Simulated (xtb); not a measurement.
# C2H8GeNSi− (SMILES C=C[SiH2][N-][GeH3]): GFN0-xTB

Aim: the energy change on altering one bond length of C2H8GeNSi− at GFN0-xTB, from 2 runs. 

The calculation is run with xtb 6.7.1.

4 further runs of the same task are left out: 4 set aside as unsound or not needed.

## 1. The molecule

The species is C2H8GeNSi− (13 atoms), meant as a singlet with charge -1. As SMILES, `C=C[SiH2][N-][GeH3]`. Geometry: a GFN2-xTB relaxation, a rough one for these elements and not checked as a minimum. This is one conformer, not always the lowest.

Bond lengths: C1–C2 1.320 Å, C2–Si3 1.899 Å, Si3–N4 1.674 Å, N4–Ge5 1.749 Å, C1–H6 1.081 Å, C1–H7 1.087 Å, C2–H8 1.088 Å, Si3–H9 1.484 Å, Si3–H10 1.504 Å, Ge5–H11 1.550 Å, Ge5–H12 1.551 Å, Ge5–H13 1.532 Å. Some angles: C1–C2–Si3 125.9°, C2–Si3–N4 116.2°, Si3–N4–Ge5 127.8°, C1–C2–H8 117.8°, Si3–C2–H8 116.2°, C2–C1–H6 121.0°, C2–C1–H7 124.0°, C2–Si3–H9 106.6°, C2–Si3–H10 101.1°, N4–Si3–H9 107.9°.

## 2. Energy and gradient at GFN0-xTB

coord

```
$coord
     -2.320545886518     -2.782205978764      3.339278343042  c
     -0.562363597427     -1.294519087152      2.382453314361  c
      1.139202496969     -1.785866776816     -0.738712839377  si
      0.549589048825      0.347161586355     -2.999978017366  n
      0.788242561104      3.637325947418     -2.794848246538  ge
     -2.846267694389     -4.522435869671      2.406906370413  h
     -3.341375939041     -2.385873718646      5.078072042094  h
     -0.126932903791      0.443953358458      3.388997037381  h
      0.346197826031     -4.298578912947     -1.697616566796  h
      3.814638949692     -2.148297350258      0.150403302259  h
     -1.075348651218      5.125901010309     -1.094586063167  h
      3.332361945426      4.867046325757     -2.017131459948  h
      0.302564049814      4.796370568696     -5.403275010881  h
$end
```

Run with:

```
xtb coord --grad --chrg -1 --gfn 0 -P 1 > coord.out
```

Log:

```text
* xtb version 6.7.1
[...]
          :  # basis functions                  48          :
[...]
          :  # electrons                        30          :
[...]
 Zeroth order Hamiltonian       ...        0 min,  0.000 sec ( 10.347%)
[...]
         ::                     SUMMARY                     ::
         :::::::::::::::::::::::::::::::::::::::::::::::::::::
         :: total energy             -17.001140025191 Eh    ::
         :: gradient norm              0.072116884220 Eh/a0 ::
         :: HOMO-LUMO gap              4.349550842129 eV    ::
         ::.................................................::
         :: H0 energy                -15.818832483352 Eh    ::
         :: repulsion energy           0.197333998906 Eh    ::
         :: electrostat energy        -1.375193236264 Eh    ::
         :: -> Gsolv                   0.000000000000 Eh    ::
         ::    -> Gsasa                0.000000000000 Eh    ::
         ::    -> Gshift               0.000000000000 Eh    ::
         :: dispersion energy         -0.004448304480 Eh    ::
         :: short-range corr.         -0.000000000000 Eh    ::
         :: add. restraining           0.000000000000 Eh    ::
         :: total charge              -1.000000000000 e     ::
         :::::::::::::::::::::::::::::::::::::::::::::::::::::
[...]
        15        2.0000           -0.4329806             -11.7820 (HOMO)
        16                         -0.2731375              -7.4325 (LUMO)
[...]
     #   Z          covCN         q      C6AA      α(0)
     1   6 c        2.844    -0.313    38.764    10.171
     2   6 c        2.780    -0.355    40.283    10.362
     3  14 si       3.709     0.713   130.318    21.098
     4   7 n        1.657    -1.094    60.364    11.504
     5  32 ge       3.795     0.746   171.330    23.339
     6   1 h        0.926     0.066     2.127     2.281
     7   1 h        0.925     0.048     2.342     2.393
     8   1 h        0.925     0.087     1.906     2.159
     9   1 h        0.912    -0.142     7.295     4.225
    10   1 h        0.904    -0.177     9.240     4.756
    11   1 h        0.923    -0.192    10.229     5.002
    12   1 h        0.923    -0.204    11.146     5.221
    13   1 h        0.929    -0.183     9.586     4.841
[...]
     #   Z sym  total        # sym  WBO       # sym  WBO       # sym  WBO
 ---------------------------------------------------------------------------
     1   6 c    3.989 --     2 c    1.976     6 h    0.974     7 h    0.971
     2   6 c    3.886 --     1 c    1.976     8 h    0.956     3 si   0.915
     3  14 si   4.040 --     4 n    1.189     2 c    0.915     9 h    0.882
                            10 h    0.872
     4   7 n    2.551 --     5 ge   1.224     3 si   1.189
     5  32 ge   3.985 --     4 n    1.224    11 h    0.889    13 h    0.889
                            12 h    0.889
     6   1 h    0.989 --     1 c    0.974
     7   1 h    0.989 --     1 c    0.971
     8   1 h    0.992 --     2 c    0.956
     9   1 h    0.907 --     3 si   0.882
    10   1 h    0.909 --     3 si   0.872
    11   1 h    0.963 --     5 ge   0.889
[...]
          | TOTAL ENERGY              -17.001140025191 Eh   |
          | GRADIENT NORM               0.072116884220 Eh/α |
          | HOMO-LUMO GAP               4.349550842129 eV   |
           -------------------------------------------------
[...]
```

Standard error:

```text
normal termination of xtb
```

It took 0.042 s on 1 thread of Intel Xeon Platinum 8259CL at 2.50GHz (Skylake/Cascade Lake), shared host.

## 3. The distorted shape at the same level

mol.xyz

```xyz
13

C     -1.088883    -1.011846     2.013759
C     -0.158493    -0.224596     1.507429
Si     0.741937    -0.484606    -0.144221
N      0.429927     0.644144    -1.340831
Ge     0.556217     2.385224    -1.232281
H     -1.506180    -2.393170     1.273680
H     -1.629083    -0.802116     2.933889
H      0.071927     0.695364     2.040069
H      0.322297    -1.814276    -0.651651
H      2.157717    -0.676396     0.326279
H     -0.429953     3.172944    -0.332541
H      1.902507     3.035964    -0.820731
H      0.299207     2.998564    -2.612601
```

Run with:

```
xtb mol.xyz --json --grad -c -1 --gfn 0 > xtb.out 2> xtb.err
```

Log (excerpt; [...] marks lines left out):

```text
* xtb version 6.7.1
[...]
          :  # basis functions                  48          :
[...]
          :  # electrons                        30          :
[...]
 Zeroth order Hamiltonian       ...        0 min,  0.001 sec ( 10.637%)
[...]
         ::                     SUMMARY                     ::
         :::::::::::::::::::::::::::::::::::::::::::::::::::::
         :: total energy             -16.946567672321 Eh    ::
         :: gradient norm              0.104586967776 Eh/a0 ::
         :: HOMO-LUMO gap              4.399538633019 eV    ::
         ::.................................................::
         :: H0 energy                -15.739118892030 Eh    ::
         :: repulsion energy           0.177259084404 Eh    ::
         :: electrostat energy        -1.380009380468 Eh    ::
         :: -> Gsolv                   0.000000000000 Eh    ::
         ::    -> Gsasa                0.000000000000 Eh    ::
         ::    -> Gshift               0.000000000000 Eh    ::
         :: dispersion energy         -0.004698484228 Eh    ::
         :: short-range corr.         -0.000000000000 Eh    ::
         :: add. restraining           0.000000000000 Eh    ::
         :: total charge              -1.000000000000 e     ::
         :::::::::::::::::::::::::::::::::::::::::::::::::::::
[...]
        15        2.0000           -0.4332233             -11.7886 (HOMO)
        16                         -0.2715433              -7.3891 (LUMO)
[...]
          | TOTAL ENERGY              -16.946567672321 Eh   |
          | GRADIENT NORM               0.104586967776 Eh/α |
          | HOMO-LUMO GAP               4.399538633019 eV   |
           -------------------------------------------------
[...]
```

Standard error:

```text
normal termination of xtb
```

It took 0.042 s on 1 thread of Intel Xeon Platinum 8259CL at 2.50GHz (Skylake/Cascade Lake), shared host.

## 4. What came out

Level: GFN0-xTB.

| quantity | value |
| --- | --- |
| first shape: total energy | -17.00114 Eh |
| first shape: HOMO energy | -11.78 eV |
| first shape: LUMO energy | -7.43 eV |
| first shape: HOMO–LUMO gap | 4.35 eV |
| first shape: dispersion energy | -11.68 kJ/mol |
| first shape: largest force on an atom | 2.633 eV/Å |
| first shape: mean polarisability (D4 model) | 107.4 bohr³ |
| distorted shape: total energy | -16.94657 Eh |
| distorted shape: HOMO energy | -11.79 eV |
| distorted shape: LUMO energy | -7.39 eV |
| distorted shape: HOMO–LUMO gap | 4.40 eV |
| distorted shape: dispersion energy | -12.34 kJ/mol |
| distorted shape: largest force on an atom | 3.307 eV/Å |
| distorted shape: mean polarisability (D4 model) | 109.8 bohr³ |
| energy change with the C1–H6 bond stretched from 1.081 to 1.622 Å | 1.485 eV |

With the C1–H6 bond stretched from 1.081 to 1.622 Å the energy rises by 1.48 eV (34 kcal/mol). The first shape isn't relaxed at this level, so the change isn't measured from a minimum. The largest force (first shape) is 2.63 eV/Å: the shape isn't a stationary point for this species at this level.
